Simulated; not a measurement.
Debugging a single point from an input written key by key of C₄H₅I, SMILES C=CC(=C)I (the DFT code, driven from Python).

`deck.py`
```python
# -*- coding: utf-8 -*-
"""Run C4H5I from an input written out key by key."""

import dft

DECK = """
crystal:
  periodic: [false, false, false]
  atoms:
    - { symbol: C, position_ang: [-0.031, -1.8997, -0.1976] }
    - { symbol: C, position_ang: [0.2809, -0.6426, 0.2213] }
    - { symbol: C, position_ang: [-0.2869, 0.6528, -0.1984] }
    - { symbol: C, position_ang: [0.3089, 1.7903, 0.3537] }
    - { symbol: I, position_ang: [-1.7813, 0.8347, -1.6174] }
    - { symbol: H, position_ang: [-0.8563, -2.0026, -0.949] }
    - { symbol: H, position_ang: [0.4371, -2.7395, 0.1858] }
    - { symbol: H, position_ang: [1.1177, -0.5867, 0.961] }
    - { symbol: H, position_ang: [1.0321, 1.7807, 1.1399] }
    - { symbol: H, position_ang: [-0.138, 2.7614, 0.1038] }
basis:
  gaussian: { orbitals: def2-SVP }
hamiltonian:
  xc: pbe
output:
  forces: "yes please"
"""

session = dft.Session.from_yaml(DECK)
r = session.plan(threads=1).execute().report

print(f"E = {r['free_energy_ev']:.6f} eV = {r['free_energy_ev'] / 27.211386246:.7f} Ha")
print("converged:", r["converged"], " doubts:", r["published_state_doubts"] or "none")
symbols = ["C", "C", "C", "C", "I", "H", "H", "H", "H", "H"]
field = r["mean_field"]
print("<S^2> =", round(abs(field["state"]["spin_squared"]), 4), " all-electron relativity setting:", field["relativity"])
print("passes:", field["passes"])
if "symmetry" in field:
    print("occupied orbitals by irrep:", field["symmetry"]["occupied"])
```

```console
$ python deck.py
Traceback (most recent call last):
  File "deck.py", line 28, in <module>
    session = dft.Session.from_yaml(DECK)
dft.RefusalError: YAML parse error: error: line 20 column 11: invalid boolean (strict mode expects true/false)
  --> <input>:20:11
   |
18 |   xc: pbe
19 | output:
20 |   forces: "yes please"
   |           ^ invalid boolean (strict mode expects true/false)
$ echo $?
1
```

Why does it end like this?

The fault: word for flag. The change:

```diff
--- before
+++ after
@@ -23,4 +23,2 @@
   xc: pbe
-output:
-  forces: "yes please"
 """
```

The mended script runs so:

```console
$ python deck.py
E = -12319.632717 eV = -452.7381518 Ha
converged: True  doubts: none
<S^2> = 0.0  all-electron relativity setting: none
passes: {'evaluations': 18, 'products': 12}
occupied orbitals by irrep: [{'A': 27}, {'A': 27}]
```

Notes:
- Total energies depend on the basis set; only differences at equal settings carry meaning.
- The geometry is a force-field or estimated start, not a minimum of this method, and the basis set is short of its limit.
- def2 sets replace the cores of elements past krypton by effective core potentials.
- Wall time of the script: 3.4 s on 1 thread of Arm Neoverse V1 (shared host), peak memory 0.18 GiB.
